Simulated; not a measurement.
# Ag3F: a trial structure relaxed, part 2 of 3

Aim: relax Ag3F from this start, anti-AlF3 type (R-3c, No. 167), and see where it ends.

DFT PBE, scalar-relativistic, plane waves, PAW. The steps go on from the part before.

### Step 3. Coarse relaxation

Input file input.yaml:

```yaml
crystal:
  lattice:
    - [2.8850816, 1.6657026383, 4.8552571747]
    - [-2.8850816, 1.6657026383, 4.8552571747]
    - [0.0, -3.3314052767, 4.8552571747]
  atoms:
    - { symbol: Ag, position: [0.1775, 0.3225, 0.75] }
    - { symbol: Ag, position: [0.75, 0.1775, 0.3225] }
    - { symbol: Ag, position: [0.3225, 0.75, 0.1775] }
    - { symbol: Ag, position: [0.8225, 0.6775, 0.25] }
    - { symbol: Ag, position: [0.25, 0.8225, 0.6775] }
    - { symbol: Ag, position: [0.6775, 0.25, 0.8225] }
    - { symbol: F, position: [0.5, 0.5, 0.5] }
    - { symbol: F, position: [0.0, 0.0, 0.0] }
basis:
  ecutwfc: 420
kpoints:
  mp_grid: { grid: [6, 6, 6] }
hamiltonian:
  xc: pbe
scf:
  occupations: { method: gaussian, width: 0.1 }
  lower_state_search: "off"
output:
  forces: true
  stress: true
  eigenvalues: true
relax:
  adjacent_minimum: "off"
  f_tol: 0.04
  max_steps: 70
  cell: { stress_tol: 0.4 }
```

Launch:

```console
dft run input.yaml --threads 1 --pin off --max-ram 2560MiB --backend cpu --events-out ev --progress --plain --runs-dir out
```

Log:

```text
Warning: RAYON_NUM_THREADS=1 ignored (pool sized by the plan → 1); use --threads N
Engine: dft, aarch64-unknown-linux-gnu
Pseudopotentials: kind: paw
Pseudopotential: Ag, paw, valence charge 19, recommended cutoff 420 eV (normal), Ag.paw
Pseudopotential: F, paw, valence charge 7, recommended cutoff 420 eV (normal), F.paw
Functional definition: PBE
  parameter kappa = 0.804
  parameter beta = 0.06672455060314922
  exchange = pbe_x(kappa = kappa, mu = beta*pi^2/3)
  correlation = pbe_c(beta = beta)
Crystal: 8 atoms, lattice volume = 139.997 Å³
Basis set: ecut = 420 eV, 2729 PW (Γ), exchange–correlation on 80×80×80 points (8 copies of the dense FFT grid, shifted against one another)
Bands: 77, of which v1, the nominal top of the filled ones, is band 64 counted from 1 (63 counted from 0)
Symmetry: 12 space group operations
Space group: R-3c (ITA 167), of the structure as read, at distance tolerance 5.2e-5 Å
k-points: 32 of 216
Non-local potential: Ag, projectors of the file, l = 0: 3, l = 1: 2, l = 2: 2, l = 3: 1
Non-local potential: F, projectors of the file, l = 0: 2, l = 1: 2, l = 2: 1
PAW form: soft (Blöchl's): semilocal exchange-correlation on the pseudo side does not see the compensation charge
PAW one-centre angular grid: Ag, 590 points (default); XC on 64 Gauss nodes
PAW one-centre angular grid: F, 110 points (default); XC on 64 Gauss nodes
Initial density: superposition of atomic densities (neutral atoms: chi_scale 0, normalization atom), corrected by the library's trained network
Initial wavefunctions: pseudopotential atomic-orbital guess
Functional: x = pbe(κ = 0.804, μ = 0.2195149727645171), c = pbe(β = 0.06672455060314922)
SCF iter   1: F=—  HF=-47150.554373 eV  |F-HF|=—  |Δ(HF+E_count)|=         —  Δρ=6.68e-3  dr2=1.06e-1  ethr=1.77e-3  ⟨swp⟩=5.2  Hψ=7851  notcnv=0  defer=59
preconditioner: auto → LDOS  [metal: Δε(μ)=0.089 eV  Ē_g=11.264 eV  σ=0.100 eV  W_gap=0.44  n_scr=58 (ndim 8)  ℏωp=28.1 eV  f_vac=0.071  D(μ)=3.44/eV (n_scr^D=14)  β→1.0]
SCF iter   2: F=—  HF=-47150.540971 eV  |F-HF|=—  |Δ(HF+E_count)|=   1.34e-2  Δρ=7.04e-3  dr2=5.47e-2  ethr=8.32e-5  ⟨swp⟩=2.1  Hψ=4220  notcnv=0  defer=197
SCF iter   3: F=—  HF=-47150.530053 eV  |F-HF|=—  |Δ(HF+E_count)|=   1.09e-2  Δρ=2.42e-3  dr2=8.97e-3  ethr=4.28e-5  ⟨swp⟩=2.2  Hψ=4048  notcnv=0  defer=197
SCF iter   4: F=—  HF=-47150.528279 eV  |F-HF|=—  |Δ(HF+E_count)|=   1.77e-3  Δρ=6.21e-4  dr2=1.05e-3  ethr=7.01e-6  ⟨swp⟩=2.3  Hψ=3543  notcnv=0  defer=197
SCF iter   5: F=—  HF=-47150.528096 eV  |F-HF|=—  |Δ(HF+E_count)|=   1.82e-4  Δρ=2.84e-4  dr2=9.86e-5  ethr=8.18e-7  ⟨swp⟩=2.0  Hψ=3301  notcnv=0  defer=197
SCF iter   6: F=—  HF=-47150.528081 eV  |F-HF|=—  |Δ(HF+E_count)|=   1.52e-5  Δρ=5.45e-5  dr2=3.43e-6  ethr=7.70e-8  ⟨swp⟩=2.0  Hψ=3530  notcnv=0  defer=193
SCF iter   7: F=-47150.528083 eV  HF=-47150.528083 eV  |F-HF|=9.90e-8  |Δ(HF+E_count)|=   1.89e-6  Δρ=8.40e-6  dr2=5.65e-8  ethr=7.81e-11  ⟨swp⟩=8.5  Hψ=12237  notcnv=0
SCF 1 converged in 7 iterations: F = -47150.528083 eV  dr2 = 5.65e-8
relax step   1: F+E_penalty+E_count = -47150.52808332 eV  Δ(F+E_penalty+E_count) = +0.000e0 eV  max|allowed force component| = 1.370e0 eV/Å  Δτ_max = 0.0000 Å  P = +26.220 GPa  Ω = 139.997 Å³  (7 SCF iters, dr2 threshold 1.00e-7 eV, accepted)
Crystal: 8 atoms, lattice volume = 161.255 Å³
Basis set: ecut = 420 eV, 3161 PW (Γ), exchange–correlation on 80×80×80 points (8 copies of the dense FFT grid, shifted against one another)
Initial density: handed on by an earlier stage of this run
Initial wavefunctions: those handed on with the density
iter 1 solved again at ethr=5.10e-4 eV; its pass at ethr=3.10e-3 eV (dr2=6.53e-1 eV) is discarded
SCF iter   1: F=—  HF=-47153.372644 eV  |F-HF|=—  |Δ(HF+E_count)|=         —  Δρ=1.42e-2  dr2=6.54e-1  ethr=5.10e-4  ⟨swp⟩=2.0  Hψ=12191  notcnv=0
preconditioner: auto → LDOS  [insulator: Δε(μ)=0.117 eV  Ē_g=10.392 eV  σ=0.100 eV  W_gap=0.53  n_scr=58 (ndim 8)  ℏωp=26.2 eV  f_vac=0.085  D(μ)=2.41/eV (n_scr^D=14)  ε∞_Penn≈7.3  β→1.0]
SCF iter   2: F=—  HF=-47153.174911 eV  |F-HF|=—  |Δ(HF+E_count)|=   1.98e-1  Δρ=7.88e-3  dr2=7.69e-2  ethr=5.10e-4  ⟨swp⟩=2.2  Hψ=3933  notcnv=0
SCF iter   3: F=—  HF=-47153.180734 eV  |F-HF|=—  |Δ(HF+E_count)|=   5.82e-3  Δρ=6.86e-3  dr2=6.49e-2  ethr=6.01e-5  ⟨swp⟩=2.0  Hψ=5093  notcnv=0  defer=170
SCF iter   4: F=—  HF=-47153.161385 eV  |F-HF|=—  |Δ(HF+E_count)|=   1.93e-2  Δρ=7.92e-4  dr2=8.57e-4  ethr=5.07e-5  ⟨swp⟩=3.0  Hψ=4513  notcnv=0  defer=170
SCF iter   5: F=—  HF=-47153.161412 eV  |F-HF|=—  |Δ(HF+E_count)|=   2.71e-5  Δρ=1.58e-4  dr2=4.78e-5  ethr=6.69e-7  ⟨swp⟩=2.0  Hψ=3291  notcnv=0  defer=170
SCF iter   6: F=—  HF=-47153.161426 eV  |F-HF|=—  |Δ(HF+E_count)|=   1.45e-5  Δρ=7.24e-5  dr2=1.14e-5  ethr=3.74e-8  ⟨swp⟩=2.0  Hψ=3298  notcnv=0  defer=170
SCF iter   7: F=-47153.161428 eV  HF=-47153.161427 eV  |F-HF|=4.23e-7  |Δ(HF+E_count)|=   9.16e-7  Δρ=1.76e-5  dr2=6.75e-7  ethr=6.25e-10  ⟨swp⟩=7.2  Hψ=10544  notcnv=0
SCF 2 converged in 7 iterations: F = -47153.161428 eV  dr2 = 6.75e-7
relax step   2: F+E_penalty+E_count = -47153.16142782 eV  Δ(F+E_penalty+E_count) = -2.633e0 eV  max|allowed force component| = 7.704e-1 eV/Å  Δτ_max = 0.0863 Å  P = +7.650 GPa  Ω = 161.255 Å³  energy of the carried Pulay correction = -2.604e-2 eV  (7 SCF iters, dr2 threshold 8.00e-7 eV, accepted)
Crystal: 8 atoms, lattice volume = 166.160 Å³
Basis set: ecut = 420 eV, 3227 PW (Γ), exchange–correlation on 80×80×80 points (8 copies of the dense FFT grid, shifted against one another)
iter 1 solved again at ethr=9.48e-5 eV; its pass at ethr=3.10e-3 eV (dr2=1.21e-1 eV) is discarded
SCF iter   1: F=—  HF=-47154.237711 eV  |F-HF|=—  |Δ(HF+E_count)|=         —  Δρ=1.05e-2  dr2=1.22e-1  ethr=9.48e-5  ⟨swp⟩=2.0  Hψ=11624  notcnv=0
preconditioner: auto → LDOS  [insulator: Δε(μ)=0.120 eV  Ē_g=9.898 eV  σ=0.100 eV  W_gap=0.52  n_scr=58 (ndim 8)  ℏωp=25.8 eV  f_vac=0.060  D(μ)=2.15/eV (n_scr^D=14)  ε∞_Penn≈7.8  β→1.0]
SCF iter   2: F=—  HF=-47154.223374 eV  |F-HF|=—  |Δ(HF+E_count)|=   1.43e-2  Δρ=5.92e-3  dr2=5.82e-2  ethr=9.48e-5  ⟨swp⟩=2.1  Hψ=4125  notcnv=0
SCF iter   3: F=—  HF=-47154.203355 eV  |F-HF|=—  |Δ(HF+E_count)|=   2.00e-2  Δρ=1.48e-3  dr2=2.68e-3  ethr=4.55e-5  ⟨swp⟩=2.0  Hψ=3819  notcnv=0
SCF iter   4: F=—  HF=-47154.202938 eV  |F-HF|=—  |Δ(HF+E_count)|=   4.17e-4  Δρ=6.39e-4  dr2=6.31e-4  ethr=2.09e-6  ⟨swp⟩=2.0  Hψ=4318  notcnv=0
SCF iter   5: F=—  HF=-47154.202757 eV  |F-HF|=—  |Δ(HF+E_count)|=   1.82e-4  Δρ=9.43e-5  dr2=1.98e-5  ethr=4.93e-7  ⟨swp⟩=2.0  Hψ=3460  notcnv=0
SCF iter   6: F=—  HF=-47154.202770 eV  |F-HF|=—  |Δ(HF+E_count)|=   1.36e-5  Δρ=2.79e-5  dr2=2.15e-6  ethr=1.55e-8  ⟨swp⟩=2.0  Hψ=3420  notcnv=0
SCF iter   7: F=-47154.202772 eV  HF=-47154.202772 eV  |F-HF|=5.55e-9  |Δ(HF+E_count)|=   1.33e-6  Δρ=5.09e-6  dr2=4.23e-8  ethr=6.25e-10  ⟨swp⟩=5.4  Hψ=9402  notcnv=0
SCF 3 converged in 7 iterations: F = -47154.202772 eV  dr2 = 4.23e-8
relax step   3: F+E_penalty+E_count = -47154.20277174 eV  Δ(F+E_penalty+E_count) = -1.041e0 eV  max|allowed force component| = 7.033e-1 eV/Å  Δτ_max = 0.1949 Å  P = +0.843 GPa  Ω = 166.160 Å³  energy of the carried Pulay correction = -3.154e-2 eV  (7 SCF iters, dr2 threshold 8.00e-7 eV, accepted)
[... 14 lines left out ...]
relax step   4: F+E_penalty+E_count = -47155.13153498 eV  Δ(F+E_penalty+E_count) = -9.288e-1 eV  max|allowed force component| = 7.290e-1 eV/Å  Δτ_max = 0.1987 Å  P = -2.903 GPa  Ω = 164.047 Å³  energy of the carried Pulay correction = -2.919e-2 eV  (9 SCF iters, dr2 threshold 8.00e-7 eV, accepted)
[... 13 lines left out ...]
relax step   5: F+E_penalty+E_count = -47156.18353645 eV  Δ(F+E_penalty+E_count) = -1.052e0 eV  max|allowed force component| = 7.180e-1 eV/Å  Δτ_max = 0.1953 Å  P = -5.012 GPa  Ω = 158.739 Å³  energy of the carried Pulay correction = -2.315e-2 eV  (8 SCF iters, dr2 threshold 8.00e-7 eV, accepted)
[... 13 lines left out ...]
relax step   6: F+E_penalty+E_count = -47157.08128053 eV  Δ(F+E_penalty+E_count) = -8.977e-1 eV  max|allowed force component| = 2.210e-1 eV/Å  Δτ_max = 0.1953 Å  P = -4.234 GPa  Ω = 152.032 Å³  energy of the carried Pulay correction = -1.521e-2 eV  (8 SCF iters, dr2 threshold 8.00e-7 eV, accepted)
[... 12 lines left out ...]
relax step   7: F+E_penalty+E_count = -47157.23508227 eV  Δ(F+E_penalty+E_count) = -1.538e-1 eV  max|allowed force component| = 6.474e-2 eV/Å  Δτ_max = 0.0187 Å  P = -2.235 GPa  Ω = 146.311 Å³  energy of the carried Pulay correction = -8.137e-3 eV  (7 SCF iters, dr2 threshold 8.00e-7 eV, accepted)
[... 12 lines left out ...]
relax step   8: F+E_penalty+E_count = -47157.32597050 eV  Δ(F+E_penalty+E_count) = -9.089e-2 eV  max|allowed force component| = 1.651e-2 eV/Å  Δτ_max = 0.0144 Å  P = -0.469 GPa  Ω = 140.939 Å³  energy of the carried Pulay correction = -1.237e-3 eV  (7 SCF iters, dr2 threshold 8.00e-7 eV, accepted)
[... 12 lines left out ...]
relax step   9: F+E_penalty+E_count = -47157.33048919 eV  Δ(F+E_penalty+E_count) = -4.519e-3 eV  max|allowed force component| = 1.922e-3 eV/Å  Δτ_max = 0.0033 Å  P = +0.119 GPa  Ω = 139.555 Å³  energy of the carried Pulay correction = +5.836e-4 eV  (6 SCF iters, dr2 threshold 8.00e-7 eV, accepted)
Initial wavefunctions: pseudopotential atomic-orbital guess (no wavefunctions were taken with the density)
iter 1 solved again at ethr=3.72e-8 eV; its pass at ethr=3.10e-3 eV (dr2=4.76e-5 eV) is discarded
SCF iter   1: F=—  HF=-47157.335786 eV  |F-HF|=—  |Δ(HF+E_count)|=         —  Δρ=3.70e-4  dr2=2.35e-5  ethr=3.72e-8  ⟨swp⟩=3.0  Hψ=14159  notcnv=0
preconditioner: auto → Kerker (q_TF=auto, 2.689 Å⁻¹)  [metal: Δε(μ)=0.088 eV  Ē_g=10.722 eV  σ=0.100 eV  W_gap=0.40  n_scr=56 (ndim 8)  ℏωp=28.1 eV  f_vac=0.003  D(μ)=2.39/eV (n_scr^D=14)]
SCF iter   2: F=—  HF=-47157.336001 eV  |F-HF|=—  |Δ(HF+E_count)|=   2.15e-4  Δρ=1.90e-4  dr2=5.75e-6  ethr=1.84e-8  ⟨swp⟩=2.0  Hψ=2865  notcnv=0
SCF iter   3: F=—  HF=-47157.336070 eV  |F-HF|=—  |Δ(HF+E_count)|=   6.87e-5  Δρ=1.19e-5  dr2=4.18e-8  ethr=4.50e-9  ⟨swp⟩=2.0  Hψ=3745  notcnv=0
SCF iter   4: F=—  HF=-47157.336070 eV  |F-HF|=—  |Δ(HF+E_count)|=   1.93e-7  Δρ=2.27e-6  dr2=6.85e-9  ethr=3.27e-11  ⟨swp⟩=2.0  Hψ=3743  notcnv=0
iter 5 did not close the SCF: its close was put off for the readings that it lacked (scf_convergence_deferred on its scf_iter line)
SCF iter   5: F=-47157.336070 eV  HF=-47157.336070 eV  |F-HF|=5.02e-10  |Δ(HF+E_count)|=   3.19e-9  Δρ=7.85e-7  dr2=1.33e-9  ethr=5.36e-12  ⟨swp⟩=2.8  Hψ=3710  notcnv=0
SCF iter   6: F=-47157.336070 eV  HF=-47157.336070 eV  |F-HF|=3.64e-11  |Δ(HF+E_count)|=  5.82e-11  Δρ=3.01e-7  dr2=1.53e-10  ethr=1.04e-12  ⟨swp⟩=2.3  Hψ=6693  notcnv=0
SCF 10 converged in 6 iterations: F = -47157.336070 eV  dr2 = 1.53e-10
relax step  10: F+E_penalty+E_count = -47157.33607030 eV  Δ(F+E_penalty+E_count) = -5.581e-3 eV  max|allowed force component| = 1.550e-3 eV/Å  Δτ_max = 0.0000 Å  P = +0.193 GPa  Ω = 139.555 Å³  stress off target by 2.72e-1 GPa  SCF on the basis re-selected at this cell (its energy is not comparable with the rows above)  (6 SCF iters)
basis re-selected at this cell: Δ(F+E_penalty+E_count) = -5.581e-3 eV, ΔP = +0.074 GPa vs the last step (what re-selecting the basis moved, of the pressure what is left beyond the Pulay correction that the steps carried, after the strain that the cell walked since its last selection, with what the two solves' SCF thresholds leave and, on support functions, any second-order correction that the steps lacked; it is no measure of the basis error at this ecutwfc). This SCF's stress stands 2.72e-1 GPa from its target on what of the cell is left free (relax.cell.stress_tol is 4.00e-1 GPa) and its largest allowed force component is 1.55e-3 eV/Å (relax.f_tol is 4.00e-2 eV/Å): within both
SCF converged after 6 iterations
Free energy (F): -47157.336070 eV
Harris-Foulkes:  -47157.336070 eV  (|F-HF|=3.64e-11)
Internal energy: -47157.324141 eV  (E = F + TS)
E sigma→0 (E₀):  -47157.330106 eV
Entropy (-TS):   -0.011929 eV (-1.491 meV/atom)
Fermi energy:    12.326046 eV
--- Per-component energies (eV) ---
  E_band       = -1852.437155
  E_kinetic    = 3574.865092
  E_local      = -16241.931572  (includes V_loc(G=0)·N_el)
  E_nonlocal   = 636.111090
  E_hartree    = 7198.174922
  E_xc         = -1262.205909
  E_vxc        = -1604.719764  (∫ρ·V_xc dr)
  E_paw        = -23820.370344  (= ΣΔE_a)
  E_vpaw       = -2613.118455  (= ΣTr[D̂ρ^β])
  E_aug_tail   = 0.005821  (compensation charges beyond the density's cutoff)
  E_ewald      = -17241.973242
  E_smearing   = -0.011929  (= −TS)
  E_closure    = -0.000000  (closes the sum)
  Σ components = -47157.336070   (vs F -47157.336070, Δ=0.00e0)
--- Forces (eV/Å), atoms counted from 1 ---
  atom   1  Ag     0.00155041     0.00000000     0.00000000
  atom   2  Ag    -0.00077521     0.00134270     0.00000000
  atom   3  Ag    -0.00077521    -0.00134270    -0.00000000
  atom   4  Ag    -0.00155041    -0.00000000    -0.00000000
  atom   5  Ag     0.00077521    -0.00134270    -0.00000000
  atom   6  Ag     0.00077521     0.00134270     0.00000000
  atom   7  F      0.00000000     0.00000000     0.00000000
  atom   8  F      0.00000000     0.00000000     0.00000000
  max |Σ_I F_I| component: 1.15e-17 eV/Å
--- Stress (GPa, compression-positive) ---
        0.271761       0.000000       0.000000
        0.000000       0.271761       0.000000
        0.000000       0.000000       0.034974
  P = ⅓ Tr σ = 0.1928 GPa (1.928 kbar)
--- Band table (eV; the first three rows and the last of 32) ---
  k-point 0: bands = ["-78.8069", "-78.7975", "-78.7975", "-78.7972", "-78.7921", "-78.7921", "-42.3903", "-42.3903", "-42.3883", "-42.3551", "-42.3388", "-42.3024", "-42.3024", "-42.2866", "-42.2866", "-42.2838", "-42.2702", "-42.2702", "-42.2426", "-42.2421", "-42.2421", "-42.2416", "-42.2416", "-42.2330", "-10.6444", "-10.6101", "6.5578", "6.5713", "6.5713", "6.7646", "6.7646", "7.0242", "7.1166", "7.4952", "7.4952", "7.7739", "7.8820", "7.9841", "8.0089", "8.0089", "8.4401", "8.4401", "8.5517", "8.5517", "8.6630", "8.6630", "8.8428", "8.9006", "9.0012", "9.2839", "9.2839", "9.3383", "9.5205", "9.5932", "9.5932", "9.6349", "9.6349", "9.6517", "9.9617", "9.9617", "10.4309", "10.4515", "10.4515", "14.4022", "14.4669", "14.4995", "14.4995", "16.7477", "16.7477", "16.7947", "16.7947", "19.0925", "19.0925", "19.3004", "19.6028", "20.6676", "21.3577"]
  k-point 1: bands = ["-78.8064", "-78.7992", "-78.7972", "-78.7959", "-78.7924", "-78.7922", "-42.3902", "-42.3893", "-42.3832", "-42.3540", "-42.3405", "-42.3044", "-42.3011", "-42.2883", "-42.2858", "-42.2851", "-42.2709", "-42.2708", "-42.2467", "-42.2467", "-42.2417", "-42.2382", "-42.2379", "-42.2332", "-10.6416", "-10.6121", "6.4312", "6.5661", "6.6390", "6.7140", "6.7446", "7.0683", "7.2991", "7.4990", "7.5620", "7.8215", "7.9026", "7.9110", "7.9304", "8.0218", "8.2891", "8.3589", "8.4788", "8.6883", "8.6997", "8.8215", "8.9458", "8.9989", "9.0980", "9.2395", "9.2772", "9.3588", "9.4885", "9.5535", "9.5540", "9.6536", "9.6917", "9.6960", "9.8742", "9.9891", "10.2721", "10.3179", "10.4235", "13.0558", "14.5033", "14.5977", "15.6417", "16.3152", "16.6030", "16.9147", "17.1036", "18.0271", "19.3761", "19.9628", "20.7652", "21.4029", "22.0175"]
  k-point 2: bands = ["-78.8052", "-78.8013", "-78.7964", "-78.7950", "-78.7930", "-78.7925", "-42.3900", "-42.3894", "-42.3665", "-42.3507", "-42.3445", "-42.3178", "-42.2979", "-42.2915", "-42.2833", "-42.2826", "-42.2738", "-42.2731", "-42.2511", "-42.2509", "-42.2398", "-42.2366", "-42.2352", "-42.2336", "-10.6346", "-10.6176", "6.3546", "6.5436", "6.6117", "6.6468", "6.8259", "7.0700", "7.4754", "7.4930", "7.7254", "7.8347", "7.8967", "7.9155", "7.9861", "8.1654", "8.1768", "8.2215", "8.4393", "8.6877", "8.8912", "8.9215", "8.9675", "9.0960", "9.1131", "9.2133", "9.3390", "9.3995", "9.4022", "9.4725", "9.5373", "9.5659", "9.7518", "9.8318", "9.8703", "9.9307", "10.1522", "10.2256", "10.3652", "11.8630", "14.5217", "14.8445", "15.5072", "16.0405", "16.2209", "16.6282", "17.9646", "18.5234", "19.9323", "21.7110", "21.8361", "22.1840", "22.5841"]
  k-point 31: bands = ["-78.8020", "-78.8020", "-78.7948", "-78.7948", "-78.7948", "-78.7948", "-42.3490", "-42.3490", "-42.3444", "-42.3444", "-42.3444", "-42.3444", "-42.3348", "-42.3348", "-42.2794", "-42.2794", "-42.2794", "-42.2794", "-42.2429", "-42.2429", "-42.2429", "-42.2429", "-42.2371", "-42.2371", "-10.6252", "-10.6252", "6.6201", "6.6201", "6.6201", "6.6201", "6.7564", "6.7564", "7.8215", "7.8215", "8.0650", "8.0650", "8.0650", "8.0650", "8.1371", "8.1371", "8.6026", "8.6026", "8.6026", "8.6026", "8.6385", "8.6385", "8.9378", "8.9378", "8.9378", "8.9378", "9.2169", "9.2169", "9.4533", "9.4533", "9.4533", "9.4533", "9.7002", "9.7002", "9.7002", "9.7002", "10.0774", "10.0774", "10.4363", "10.4363", "15.2127", "15.2127", "15.2127", "15.2127", "16.0519", "16.0519", "19.8299", "19.8299", "19.8299", "19.8299", "22.7163", "22.7163", "24.5772"]
--- Relaxed structure (9 steps of the walk, 9 accepted, 1 SCFs on fresh bases) ---
  F+E_penalty+E_count = -47157.33607030 eV   max|allowed force component| = 1.550e-3 eV/Å   (the final SCF, on the basis selected at the relaxed cell)
  cell:  # Å, volume = 139.5550 Å³
    - [2.979340814152072, 1.7201232210427584, 4.538520209727955]
    - [-2.979340814152072, 1.7201232210427584, 4.538520209727955]
    - [-3.4470428318566006e-33, -3.4402464421322554, 4.538520209710241]
  atoms:
    - { symbol: Ag, position: [0.020348709919339958, 0.47965129008066043, 0.75] }
    - { symbol: Ag, position: [0.75, 0.02034870991933979, 0.4796512900806601] }
    - { symbol: Ag, position: [0.47965129008066043, 0.7500000000000002, 0.020348709919339902] }
    - { symbol: Ag, position: [0.9796512900806604, 0.5203487099193399, 0.25000000000000006] }
    - { symbol: Ag, position: [0.2500000000000002, 0.9796512900806604, 0.5203487099193399] }
    - { symbol: Ag, position: [0.5203487099193399, 0.25000000000000017, 0.9796512900806602] }
    - { symbol: F, position: [0.5000000000000001, 0.5000000000000001, 0.5] }
    - { symbol: F, position: [-4.927664464322091e-19, -2.0152453365872677e-19, 6.94290980080391e-19] }
```

It took 3.9 min on 1 thread of Arm Neoverse V1, shared host; peak memory 0.55 GiB.

Relaxation path:

```
step  E - E(step 1) (eV/cell)  largest force component (eV/Å)  pressure (GPa)  volume (Å³)
   1                   0.0000                          1.3698           26.22       140.00
   2                  -2.6333                          0.7704            7.65       161.26
   3                  -3.6747                          0.7033            0.84       166.16
   4                  -4.6035                          0.7290           -2.90       164.05
   5                  -5.6555                          0.7180           -5.01       158.74
   6                  -6.5532                          0.2210           -4.23       152.03
   7                  -6.7070                          0.0647           -2.24       146.31
   8                  -6.7979                          0.0165           -0.47       140.94
   9                  -6.8024                          0.0019            0.12       139.55
  10                  -6.8080                          0.0015            0.19       139.55
```

Step 1 is the start. Step 10 repeats the geometry before it on a plane-wave basis chosen anew for that cell, so its energy need not be comparable with the rows above.

Lengths and angles in the start's conventional setting:

|  | before | after | change |
| --- | --- | --- | --- |
| a (Å) | 5.770 | 5.959 | +3.3 % |
| b (Å) | 5.770 | 5.959 | +3.3 % |
| c (Å) | 14.566 | 13.616 | -6.5 % |
| volume (Å³/atom) | 17.50 | 17.44 | -0.3 % |
| shortest distance (Å) | 2.103 | 2.474 | +17.6 % |
| space group (0.01 Å) | R-3c | R-3c | same |

The run keeps the 12 symmetry operations of the start, so it could not have lowered the symmetry.

[end of part 2 of 3]
